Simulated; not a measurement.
# SrPb: a trial structure relaxed, part 2 of 3

Where does SrPb go from the start given, nickel arsenide type (P6_3/mmc, No. 194)?

DFT r2SCAN, scalar-relativistic, plane waves, PAW. The steps go on from the part before.

## Step 3: A loose first relaxation

input.yaml reads:

```yaml
crystal:
  lattice:
    - [4.8030933985, 0.0, 0.0]
    - [-2.4015466992, 4.1596008998, 0.0]
    - [0.0, 0.0, 6.8615625732]
  atoms:
    - { symbol: Sr, position: [0.0, 0.0, 0.0] }
    - { symbol: Sr, position: [0.0, 0.0, 0.5] }
    - { symbol: Pb, position: [0.3333333333, 0.6666666667, 0.25] }
    - { symbol: Pb, position: [0.6666666667, 0.3333333333, 0.75] }
basis:
  ecutwfc: 500
kpoints:
  mp_grid: { grid: [6, 6, 4] }
hamiltonian:
  xc: r2scan
scf:
  occupations: { method: gaussian, width: 0.1 }
  lower_state_search: "off"
output:
  forces: true
  stress: true
  eigenvalues: true
relax:
  adjacent_minimum: "off"
  f_tol: 0.04
  max_steps: 70
  cell: { stress_tol: 0.4 }
```

The run is started by

```
dft run input.yaml --threads 1 --pin off --max-ram 2560MiB --backend cpu --events-out ev --progress --plain --runs-dir out
```

The program printed:

```text
Warning: RAYON_NUM_THREADS=1 ignored (pool sized by the plan → 1); use --threads N
Engine: dft, x86_64-unknown-linux-gnu
Pseudopotentials: kind: paw
Pseudopotential: Sr, paw, valence charge 10, recommended cutoff 500 eV (meta_gga), Sr.paw
Pseudopotential: Pb, paw, valence charge 14, recommended cutoff 500 eV (meta_gga), Pb.paw
Functional definition: r2SCAN
  parameter k0 = 0.174
  parameter k1 = 0.065
  parameter a1 = 4.9479
  exchange = r2scan_x(k0 = k0, k1 = k1, a1 = a1)
  correlation = r2scan_c
Crystal: 4 atoms, lattice volume = 137.087 Å³
Basis set: ecut = 500 eV, 3499 PW (Γ), exchange–correlation on 144×144×216 points (64 copies of the dense FFT grid, shifted against one another)
Bands: 29, of which v1, the nominal top of the filled ones, is band 24 counted from 1 (23 counted from 0)
Symmetry: 24 space group operations
Space group: P63/mmc (ITA 194), of the structure as read, at distance tolerance 5.2e-5 Å
k-points: 21 of 144
Non-local potential: Sr, projectors of the file, l = 0: 3, l = 1: 2, l = 2: 2
Non-local potential: Pb, projectors of the file, l = 0: 2, l = 1: 2, l = 2: 2, l = 3: 2
PAW form: soft (Blöchl's): semilocal exchange-correlation on the pseudo side does not see the compensation charge
PAW frozen core: Sr, regenerated for the run's functional (the file was generated under x = pbe(κ = 0.804, μ = 0.2195149727645171), c = pbe(β = 0.06672455060314922))
PAW frozen core: Pb, regenerated for the run's functional (the file was generated under x = pbe(κ = 0.804, μ = 0.2195149727645171), c = pbe(β = 0.06672455060314922))
PAW one-centre angular grid: Sr, 302 points (default); XC on 160 Gauss nodes
PAW one-centre angular grid: Pb, 590 points (default); XC on 160 Gauss nodes
Initial density: superposition of atomic densities (neutral atoms: chi_scale 0, normalization atom), corrected by the library's trained network
Initial wavefunctions: pseudopotential atomic-orbital guess
Functional: x = r2scan, c = r2scan; τ floored in thin density (d = 2e-4 eV/Å³)
SCF iter   1: F=-30951.896994 eV  HF=-30951.810335 eV  |F-HF|=8.67e-2  |Δ(HF+E_count)|=         —  Δρ=6.66e-3  dr2=1.04e-1  dr2_τ=2.50e-2  ethr=1.77e-3  ⟨swp⟩=9.7  Hψ=3674  notcnv=0
preconditioner: auto → Kerker (q_TF=auto, 2.291 Å⁻¹)  [metal: Δε(μ)=0.007 eV  Ē_g=15.991 eV  σ=0.100 eV  W_gap=0.04  n_scr=22 (ndim 8)  ℏωp=21.0 eV  f_vac=0.000  D(μ)=4.78/eV (n_scr^D=34)]
SCF iter   2: F=-30951.929484 eV  HF=-30951.954855 eV  |F-HF|=2.54e-2  |Δ(HF+E_count)|=   1.45e-1  Δρ=4.13e-3  dr2=5.24e-2  dr2_τ=5.91e-4  ethr=2.18e-4  ⟨swp⟩=3.1  Hψ=1458  notcnv=0  defer=9
SCF iter   3: F=-30951.946431 eV  HF=-30951.947587 eV  |F-HF|=1.16e-3  |Δ(HF+E_count)|=   7.27e-3  Δρ=1.10e-3  dr2=4.08e-3  dr2_τ=1.45e-4  ethr=1.09e-4  ⟨swp⟩=3.7  Hψ=1308  notcnv=0  defer=9
SCF iter   4: F=-30951.947678 eV  HF=-30951.947654 eV  |F-HF|=2.42e-5  |Δ(HF+E_count)|=   6.68e-5  Δρ=2.68e-4  dr2=1.03e-4  dr2_τ=5.94e-6  ethr=8.49e-6  ⟨swp⟩=3.0  Hψ=1328  notcnv=0  defer=9
SCF iter   5: F=-30951.947698 eV  HF=-30951.947694 eV  |F-HF|=4.04e-6  |Δ(HF+E_count)|=   3.98e-5  Δρ=7.52e-5  dr2=8.97e-6  dr2_τ=2.53e-7  ethr=2.15e-7  ⟨swp⟩=2.0  Hψ=1048  notcnv=0  defer=9
SCF iter   6: F=-30951.947862 eV  HF=-30951.947862 eV  |F-HF|=1.39e-7  |Δ(HF+E_count)|=   1.69e-4  Δρ=2.26e-5  dr2=1.48e-6  dr2_τ=2.80e-8  ethr=1.87e-8  ⟨swp⟩=2.1  Hψ=1076  notcnv=0  defer=9
SCF iter   7: F=-30951.947863 eV  HF=-30951.947863 eV  |F-HF|=2.01e-8  |Δ(HF+E_count)|=   4.29e-7  Δρ=7.18e-6  dr2=1.42e-7  dr2_τ=4.48e-9  ethr=3.09e-9  ⟨swp⟩=2.2  Hψ=800  notcnv=0  defer=9
SCF iter   8: F=-30951.947863 eV  HF=-30951.947863 eV  |F-HF|=2.39e-9  |Δ(HF+E_count)|=   4.21e-8  Δρ=2.60e-6  dr2=1.60e-8  dr2_τ=4.69e-10  ethr=2.08e-10  ⟨swp⟩=9.1  Hψ=3193  notcnv=0
SCF 1 converged in 8 iterations: F = -30951.947863 eV  dr2 = 1.60e-8
relax step   1: F+E_penalty+E_count = -30951.94786265 eV  Δ(F+E_penalty+E_count) = +0.000e0 eV  max|allowed force component| = 1.850e-17 eV/Å  Δτ_max = 0.0000 Å  P = +6.174 GPa  Ω = 137.087 Å³  (8 SCF iters, dr2 threshold 1.00e-7 eV, accepted)
Crystal: 4 atoms, lattice volume = 154.918 Å³
Basis set: ecut = 500 eV, 3921 PW (Γ), exchange–correlation on 144×144×216 points (64 copies of the dense FFT grid, shifted against one another)
Initial density: handed on by an earlier stage of this run
Initial wavefunctions: those handed on with the density
iter 1 solved again at ethr=1.09e-4 eV; its pass at ethr=3.10e-3 eV (dr2=5.23e-2 eV) is discarded
SCF iter   1: F=-30952.344094 eV  HF=-30951.501179 eV  |F-HF|=8.43e-1  |Δ(HF+E_count)|=         —  Δρ=4.48e-3  dr2=5.52e-2  dr2_τ=2.97e-1  ethr=1.09e-4  ⟨swp⟩=1.0  Hψ=4114  notcnv=0
preconditioner: auto → Kerker (q_TF=auto, 2.244 Å⁻¹)  [metal: Δε(μ)=0.064 eV  Ē_g=15.838 eV  σ=0.100 eV  W_gap=0.34  n_scr=22 (ndim 8)  ℏωp=19.8 eV  f_vac=0.000  D(μ)=5.33/eV (n_scr^D=34)]
SCF iter   2: F=-30952.365230 eV  HF=-30952.395219 eV  |F-HF|=3.00e-2  |Δ(HF+E_count)|=   8.94e-1  Δρ=3.11e-3  dr2=4.22e-2  dr2_τ=3.69e-4  ethr=1.09e-4  ⟨swp⟩=2.2  Hψ=1306  notcnv=0
SCF iter   3: F=-30952.376473 eV  HF=-30952.384985 eV  |F-HF|=8.51e-3  |Δ(HF+E_count)|=   1.02e-2  Δρ=1.71e-3  dr2=1.34e-2  dr2_τ=1.19e-4  ethr=8.78e-5  ⟨swp⟩=1.8  Hψ=736  notcnv=0
SCF iter   4: F=-30952.381362 eV  HF=-30952.381278 eV  |F-HF|=8.35e-5  |Δ(HF+E_count)|=   3.71e-3  Δρ=3.39e-4  dr2=3.69e-4  dr2_τ=1.07e-5  ethr=2.80e-5  ⟨swp⟩=3.3  Hψ=1303  notcnv=0
SCF iter   5: F=-30952.381569 eV  HF=-30952.381542 eV  |F-HF|=2.70e-5  |Δ(HF+E_count)|=   2.64e-4  Δρ=1.32e-4  dr2=6.36e-5  dr2_τ=1.03e-6  ethr=7.68e-7  ⟨swp⟩=2.0  Hψ=994  notcnv=0
SCF iter   6: F=-30952.381579 eV  HF=-30952.381576 eV  |F-HF|=3.37e-6  |Δ(HF+E_count)|=   3.37e-5  Δρ=5.56e-5  dr2=8.35e-6  dr2_τ=6.01e-8  ethr=1.32e-7  ⟨swp⟩=3.0  Hψ=1117  notcnv=0
SCF iter   7: F=-30952.381580 eV  HF=-30952.381580 eV  |F-HF|=4.74e-8  |Δ(HF+E_count)|=   4.23e-6  Δρ=2.02e-5  dr2=1.25e-6  dr2_τ=6.68e-8  ethr=1.74e-8  ⟨swp⟩=3.0  Hψ=1117  notcnv=0
SCF iter   8: F=-30952.381580 eV  HF=-30952.381580 eV  |F-HF|=8.11e-8  |Δ(HF+E_count)|=   2.97e-7  Δρ=8.22e-6  dr2=1.67e-7  dr2_τ=1.82e-9  ethr=8.33e-10  ⟨swp⟩=8.1  Hψ=3107  notcnv=0
SCF 2 converged in 8 iterations: F = -30952.381580 eV  dr2 = 1.67e-7
relax step   2: F+E_penalty+E_count = -30952.38158048 eV  Δ(F+E_penalty+E_count) = -4.337e-1 eV  max|allowed force component| = 1.388e-17 eV/Å  Δτ_max = 0.0000 Å  P = +1.850 GPa  Ω = 154.918 Å³  energy of the carried Pulay correction = -8.844e-4 eV  (8 SCF iters, dr2 threshold 4.00e-7 eV, accepted)
Crystal: 4 atoms, lattice volume = 164.308 Å³
Basis set: ecut = 500 eV, 4137 PW (Γ), exchange–correlation on 144×144×216 points (64 copies of the dense FFT grid, shifted against one another)
iter 1 solved again at ethr=2.42e-5 eV; its pass at ethr=3.10e-3 eV (dr2=1.16e-2 eV) is discarded
SCF iter   1: F=-30952.461038 eV  HF=-30952.204348 eV  |F-HF|=2.57e-1  |Δ(HF+E_count)|=         —  Δρ=2.09e-3  dr2=1.20e-2  dr2_τ=8.59e-2  ethr=2.42e-5  ⟨swp⟩=1.6  Hψ=4194  notcnv=0
preconditioner: auto → Kerker (q_TF=auto, 2.222 Å⁻¹)  [metal: Δε(μ)=0.020 eV  Ē_g=15.743 eV  σ=0.100 eV  W_gap=0.11  n_scr=34 (ndim 8)  ℏωp=19.2 eV  f_vac=0.000  D(μ)=6.34/eV (n_scr^D=54)]
SCF iter   2: F=-30952.473089 eV  HF=-30952.483277 eV  |F-HF|=1.02e-2  |Δ(HF+E_count)|=   2.79e-1  Δρ=2.31e-3  dr2=1.99e-2  dr2_τ=1.56e-4  ethr=2.42e-5  ⟨swp⟩=2.5  Hψ=1328  notcnv=0
SCF iter   3: F=-30952.477210 eV  HF=-30952.480106 eV  |F-HF|=2.90e-3  |Δ(HF+E_count)|=   3.17e-3  Δρ=1.28e-3  dr2=6.54e-3  dr2_τ=3.65e-5  ethr=2.42e-5  ⟨swp⟩=1.8  Hψ=745  notcnv=0
SCF iter   4: F=-30952.479205 eV  HF=-30952.479138 eV  |F-HF|=6.69e-5  |Δ(HF+E_count)|=   9.68e-4  Δρ=2.14e-4  dr2=1.48e-4  dr2_τ=4.22e-6  ethr=1.36e-5  ⟨swp⟩=2.6  Hψ=1044  notcnv=0
SCF iter   5: F=-30952.479402 eV  HF=-30952.479387 eV  |F-HF|=1.48e-5  |Δ(HF+E_count)|=   2.49e-4  Δρ=7.74e-5  dr2=2.16e-5  dr2_τ=2.76e-7  ethr=3.09e-7  ⟨swp⟩=2.1  Hψ=1043  notcnv=0
SCF iter   6: F=-30952.479406 eV  HF=-30952.479407 eV  |F-HF|=2.71e-7  |Δ(HF+E_count)|=   1.96e-5  Δρ=3.67e-5  dr2=4.72e-6  dr2_τ=5.97e-8  ethr=4.50e-8  ⟨swp⟩=2.2  Hψ=1046  notcnv=0
SCF iter   7: F=-30952.479407 eV  HF=-30952.479407 eV  |F-HF|=1.67e-9  |Δ(HF+E_count)|=   7.42e-7  Δρ=1.11e-5  dr2=3.83e-7  dr2_τ=6.88e-9  ethr=8.33e-10  ⟨swp⟩=6.9  Hψ=3306  notcnv=0
SCF 3 converged in 7 iterations: F = -30952.479407 eV  dr2 = 3.83e-7
relax step   3: F+E_penalty+E_count = -30952.47940730 eV  Δ(F+E_penalty+E_count) = -9.783e-2 eV  max|allowed force component| = 8.095e-18 eV/Å  Δτ_max = 0.0000 Å  P = +0.369 GPa  Ω = 164.308 Å³  energy of the carried Pulay correction = -1.303e-3 eV  (7 SCF iters, dr2 threshold 4.00e-7 eV, accepted)
[... from here on, the SCF cycles and remarks between the steps are left out ...]
relax step   4: F+E_penalty+E_count = -30952.52543956 eV  Δ(F+E_penalty+E_count) = -4.603e-2 eV  max|allowed force component| = 4.626e-18 eV/Å  Δτ_max = 0.0000 Å  P = -0.091 GPa  Ω = 168.499 Å³  energy of the carried Pulay correction = -1.477e-3 eV  (15 SCF iters, dr2 threshold 4.00e-7 eV, accepted)
relax step   5: F+E_penalty+E_count = -30952.64248745 eV  Δ(F+E_penalty+E_count) = -1.170e-1 eV  max|allowed force component| = 6.361e-18 eV/Å  Δτ_max = 0.0000 Å  P = -0.202 GPa  Ω = 169.345 Å³  energy of the carried Pulay correction = -1.503e-3 eV  (10 SCF iters, dr2 threshold 4.00e-7 eV, accepted)
relax step   6: F+E_penalty+E_count = -30952.85424468 eV  Δ(F+E_penalty+E_count) = -2.118e-1 eV  max|allowed force component| = 6.216e-18 eV/Å  Δτ_max = 0.0000 Å  P = -0.438 GPa  Ω = 168.502 Å³  energy of the carried Pulay correction = -1.457e-3 eV  (8 SCF iters, dr2 threshold 4.00e-7 eV, accepted)
relax step   7: F+E_penalty+E_count = -30953.09997595 eV  Δ(F+E_penalty+E_count) = -2.457e-1 eV  max|allowed force component| = 4.626e-18 eV/Å  Δτ_max = 0.0000 Å  P = -0.601 GPa  Ω = 166.080 Å³  energy of the carried Pulay correction = -1.343e-3 eV  (8 SCF iters, dr2 threshold 4.00e-7 eV, accepted)
relax step   8: F+E_penalty+E_count = -30953.38932381 eV  Δ(F+E_penalty+E_count) = -2.893e-1 eV  max|allowed force component| = 6.939e-18 eV/Å  Δτ_max = 0.0000 Å  P = -0.291 GPa  Ω = 159.096 Å³  energy of the carried Pulay correction = -1.021e-3 eV  (8 SCF iters, dr2 threshold 4.00e-7 eV, accepted)
relax step   9: F+E_penalty+E_count = -30953.60580840 eV  Δ(F+E_penalty+E_count) = -2.165e-1 eV  max|allowed force component| = 1.272e-17 eV/Å  Δτ_max = 0.0000 Å  P = +0.043 GPa  Ω = 151.801 Å³  energy of the carried Pulay correction = -6.692e-4 eV  (7 SCF iters, dr2 threshold 4.00e-7 eV, accepted)
relax step  10: F+E_penalty+E_count = -30953.67017889 eV  Δ(F+E_penalty+E_count) = -6.437e-2 eV  max|allowed force component| = 2.544e-17 eV/Å  Δτ_max = 0.0000 Å  P = -0.032 GPa  Ω = 146.358 Å³  energy of the carried Pulay correction = -3.932e-4 eV  (7 SCF iters, dr2 threshold 4.00e-7 eV, accepted)
relax step  11: F+E_penalty+E_count = -30953.65123292 eV  Δ(F+E_penalty+E_count) = +1.895e-2 eV  max|allowed force component| = 1.388e-17 eV/Å  Δτ_max = 0.0000 Å  P = +1.412 GPa  Ω = 142.321 Å³  energy of the carried Pulay correction = -1.940e-4 eV  (7 SCF iters, dr2 threshold 4.00e-7 eV, rejected (line search))
relax step  12: F+E_penalty+E_count = -30953.67100992 eV  Δ(F+E_penalty+E_count) = -8.310e-4 eV  max|allowed force component| = 1.388e-17 eV/Å  Δτ_max = 0.0000 Å  P = -0.062 GPa  Ω = 147.792 Å³  energy of the carried Pulay correction = -4.662e-4 eV  (9 SCF iters, accepted)
relax step  13: F+E_penalty+E_count = -30953.80231816 eV  Δ(F+E_penalty+E_count) = -1.313e-1 eV  max|allowed force component| = 4.048e-18 eV/Å  Δτ_max = 0.0000 Å  P = +1.040 GPa  Ω = 147.792 Å³  stress off target by 3.34e0 GPa  SCF on the basis re-selected at this cell (its energy is not comparable with the rows above)  (7 SCF iters)
relax step  14: F+E_penalty+E_count = -30953.84632303 eV  Δ(F+E_penalty+E_count) = -4.400e-2 eV  max|allowed force component| = 3.238e-17 eV/Å  Δτ_max = 0.0000 Å  P = +0.610 GPa  Ω = 148.670 Å³  energy of the carried Pulay correction = -4.062e-5 eV  (6 SCF iters, dr2 threshold 4.00e-7 eV, accepted)
relax step  15: F+E_penalty+E_count = -30953.87230165 eV  Δ(F+E_penalty+E_count) = -2.598e-2 eV  max|allowed force component| = 9.252e-18 eV/Å  Δτ_max = 0.0000 Å  P = +0.098 GPa  Ω = 149.566 Å³  energy of the carried Pulay correction = -8.100e-5 eV  (7 SCF iters, dr2 threshold 4.00e-7 eV, accepted)
Basis set: ecut = 500 eV, 3811 PW (Γ), exchange–correlation on 120×120×300 points (64 copies of the dense FFT grid, shifted against one another)
iter 1 solved again at ethr=6.01e-8 eV; its pass at ethr=3.10e-3 eV (dr2=2.88e-5 eV) is discarded
SCF iter   1: F=-30953.872372 eV  HF=-30953.872370 eV  |F-HF|=2.05e-6  |Δ(HF+E_count)|=         —  Δρ=4.12e-5  dr2=3.40e-7  dr2_τ=2.11e-6  ethr=6.01e-8  ⟨swp⟩=4.6  Hψ=6161  notcnv=0
preconditioner: auto → Kerker (q_TF=auto, 2.257 Å⁻¹)  [metal: Δε(μ)=0.042 eV  Ē_g=15.694 eV  σ=0.100 eV  W_gap=0.23  n_scr=36 (ndim 8)  ℏωp=20.1 eV  f_vac=0.000  D(μ)=5.96/eV (n_scr^D=50)]
SCF iter   2: F=-30953.872432 eV  HF=-30953.872432 eV  |F-HF|=4.59e-7  |Δ(HF+E_count)|=   6.22e-5  Δρ=2.22e-5  dr2=1.17e-7  dr2_τ=1.14e-7  ethr=7.08e-10  ⟨swp⟩=2.0  Hψ=1112  notcnv=0
SCF iter   3: F=-30953.872432 eV  HF=-30953.872432 eV  |F-HF|=1.09e-8  |Δ(HF+E_count)|=   4.72e-7  Δρ=1.88e-6  dr2=1.05e-8  dr2_τ=1.69e-10  ethr=2.44e-10  ⟨swp⟩=2.0  Hψ=1113  notcnv=0
SCF iter   4: F=-30953.872432 eV  HF=-30953.872432 eV  |F-HF|=1.96e-9  |Δ(HF+E_count)|=   1.22e-8  Δρ=1.08e-6  dr2=1.56e-9  dr2_τ=9.79e-11  ethr=5.33e-12  ⟨swp⟩=9.2  Hψ=2993  notcnv=0
SCF 16 converged in 4 iterations: F = -30953.872432 eV  dr2 = 1.56e-9
relax step  16: F+E_penalty+E_count = -30953.87243231 eV  Δ(F+E_penalty+E_count) = -1.307e-4 eV  max|allowed force component| = 1.793e-17 eV/Å  Δτ_max = 0.0000 Å  P = +0.098 GPa  Ω = 149.566 Å³  stress off target by 2.45e-1 GPa  SCF on the basis re-selected at this cell (its energy is not comparable with the rows above)  (4 SCF iters)
basis re-selected at this cell: Δ(F+E_penalty+E_count) = -1.307e-4 eV, ΔP = +0.000 GPa vs the last step (what re-selecting the basis moved, of the pressure what is left beyond the Pulay correction that the steps carried, after the strain that the cell walked since its last selection, with what the two solves' SCF thresholds leave and, on support functions, any second-order correction that the steps lacked; it is no measure of the basis error at this ecutwfc). The dense FFT grid was sized anew with the basis: this SCF ran on 30×30×75 points, the steps before it on 32×32×72, so part of this shift can come from that change (see relax.cell in the input reference). This SCF's stress stands 2.45e-1 GPa from its target on what of the cell is left free (relax.cell.stress_tol is 4.00e-1 GPa) and its largest allowed force component is 1.79e-17 eV/Å (relax.f_tol is 4.00e-2 eV/Å): within both
SCF converged after 4 iterations
Free energy (F): -30953.872432 eV
Harris-Foulkes:  -30953.872432 eV  (|F-HF|=1.96e-9)
Internal energy: -30953.842612 eV  (E = F + TS)
E sigma→0 (E₀):  -30953.857522 eV
Entropy (-TS):   -0.029820 eV (-7.455 meV/atom)
Fermi energy:    7.957543 eV
--- Per-component energies (eV) ---
  E_band       = -377.977724
  E_kinetic    = 1069.402037
  E_local      = -3777.789124  (includes V_loc(G=0)·N_el)
  E_nonlocal   = 1103.081681
  E_hartree    = 1304.078171
  E_xc         = -739.969932
  E_vxc        = -641.384823  (∫ρ·V_xc dr)
  E_paw        = -26304.339121  (= ΣΔE_a)
  E_vpaw       = -779.795659  (= ΣTr[D̂ρ^β])
  E_aug_tail   = 0.000037  (compensation charges beyond the density's cutoff)
  E_vtau       = 40.351146  (kinetic-family band-sum trace: ∫τ·v_τ [+ j·A + Jᵃ·Aᵃ] dr)
  E_ewald      = -3609.945293
  E_core_change = 1.638932  (= ΣΔE_core)
  E_smearing   = -0.029820  (= −TS)
  E_closure    = 0.000000  (closes the sum)
  Σ components = -30953.872432   (vs F -30953.872432, Δ=0.00e0)
--- Forces (eV/Å), atoms counted from 1 ---
  atom   1  Sr     0.00000000     0.00000000    -0.00000000
  atom   2  Sr     0.00000000     0.00000000     0.00000000
  atom   3  Pb    -0.00000000     0.00000000     0.00000000
  atom   4  Pb     0.00000000     0.00000000    -0.00000000
  max |Σ_I F_I| component: 2.31e-18 eV/Å
--- Stress (GPa, compression-positive) ---
        0.024867      -0.000000       0.000000
       -0.000000       0.024867       0.000000
        0.000000       0.000000       0.244694
  P = ⅓ Tr σ = 0.0981 GPa (0.981 kbar)
--- Band table (eV; the first three rows and the last of 21) ---
  k-point 0: bands = ["-29.2680", "-29.2673", "-10.7068", "-10.6561", "-10.5959", "-10.5959", "-10.5932", "-10.5932", "-9.2500", "-9.2500", "-9.2402", "-9.2402", "-9.1307", "-9.1307", "-9.1138", "-9.1138", "-9.1029", "-9.0975", "-1.5858", "-1.0967", "4.5035", "7.3434", "7.8979", "9.7990", "9.7990", "10.9027", "11.2697", "11.2697", "11.4448"]
  k-point 1: bands = ["-29.2679", "-29.2674", "-10.6994", "-10.6636", "-10.5955", "-10.5955", "-10.5936", "-10.5936", "-9.2487", "-9.2487", "-9.2418", "-9.2418", "-9.1281", "-9.1281", "-9.1161", "-9.1161", "-9.1021", "-9.0983", "-1.5215", "-1.1770", "4.7543", "6.4230", "8.8387", "9.9073", "9.9073", "10.6079", "10.7259", "10.7259", "11.9062"]
  k-point 2: bands = ["-29.2677", "-29.2677", "-10.6816", "-10.6816", "-10.5946", "-10.5946", "-10.5946", "-10.5946", "-9.2454", "-9.2454", "-9.2454", "-9.2454", "-9.1220", "-9.1220", "-9.1220", "-9.1220", "-9.1002", "-9.1002", "-1.3571", "-1.3571", "5.4411", "5.4411", "9.8624", "9.8624", "10.2249", "10.2249", "10.2249", "10.2249", "12.0674"]
  k-point 20: bands = ["-29.2487", "-29.2487", "-10.7745", "-10.7745", "-10.7501", "-10.7501", "-10.6510", "-10.6510", "-9.2143", "-9.2143", "-9.2118", "-9.2118", "-9.1353", "-9.1353", "-9.1159", "-9.1159", "-9.0496", "-9.0496", "0.0579", "0.0579", "6.3339", "6.3339", "6.4961", "6.4961", "7.1181", "7.1181", "9.8259", "9.8259", "12.0954"]
--- Relaxed structure (14 steps of the walk, 13 accepted, 2 SCFs on fresh bases) ---
  F+E_penalty+E_count = -30953.87243231 eV   max|allowed force component| = 1.793e-17 eV/Å   (the final SCF, on the basis selected at the relaxed cell)
  cell:  # Å, volume = 149.5658 Å³
    - [4.107864533144934, -2.468904140957252e-11, 0.0]
    - [-2.0539322665510857, 3.55751504102096, 0.0]
    - [0.0, 0.0, 10.234567787726677]
  atoms:
    - { symbol: Sr, position: [-2.3034770027413053e-35, 9.260166976395151e-35, 2.2887796124347904e-36] }
    - { symbol: Sr, position: [-1.2959407193481624e-34, 1.4469010891648511e-36, 0.5] }
    - { symbol: Pb, position: [0.3333333333333334, 0.6666666666666667, 0.25] }
    - { symbol: Pb, position: [0.6666666666666667, 0.33333333333333337, 0.7499999999999999] }
```

Wall time 8 min (1 thread of AMD EPYC (Zen 3), shared host); peak memory 0.77 GiB.

The steps of the relaxation:

| step | E - E(step 1) (eV/cell) | largest force component (eV/Å) | pressure (GPa) | volume (Å³) |
| --- | --- | --- | --- | --- |
| 1 | 0.0000 | 0.0000 | 6.17 | 137.09 |
| 2 | -0.4337 | 0.0000 | 1.85 | 154.92 |
| 3 | -0.5315 | 0.0000 | 0.37 | 164.31 |
| 4 | -0.5776 | 0.0000 | -0.09 | 168.50 |
| 5 | -0.6946 | 0.0000 | -0.20 | 169.34 |
| 6 | -0.9064 | 0.0000 | -0.44 | 168.50 |
| 7 | -1.1521 | 0.0000 | -0.60 | 166.08 |
| 8 | -1.4415 | 0.0000 | -0.29 | 159.10 |
| 9 | -1.6579 | 0.0000 | 0.04 | 151.80 |
| 10 | -1.7223 | 0.0000 | -0.03 | 146.36 |
| 11 | -1.7034 | 0.0000 | 1.41 | 142.32 |
| 12 | -1.7231 | 0.0000 | -0.06 | 147.79 |
| 13 | -1.8545 | 0.0000 | 1.04 | 147.79 |
| 14 | -1.8985 | 0.0000 | 0.61 | 148.67 |
| 15 | -1.9244 | 0.0000 | 0.10 | 149.57 |
| 16 | -1.9246 | 0.0000 | 0.10 | 149.57 |

Step 1 is the start. Steps 13, 16 each repeat the geometry before them on a plane-wave basis chosen anew, so the energy can jump there without any move. Step 11 was tried and not accepted.

|  | before | after | change |
| --- | --- | --- | --- |
| a (Å) | 4.803 | 4.108 | -14.5 % |
| b (Å) | 4.803 | 4.108 | -14.5 % |
| c (Å) | 6.862 | 10.235 | +49.2 % |
| volume (Å³/atom) | 34.27 | 37.39 | +9.1 % |
| shortest distance (Å) | 3.261 | 3.489 | +7.0 % |
| space group (0.01 Å) | P6_3/mmc | P6_3/mmc | same |

Forces and stress were held to the start's 24 operations: a distortion of lower symmetry was not tested.

(Part 2 of 3 ends here.)
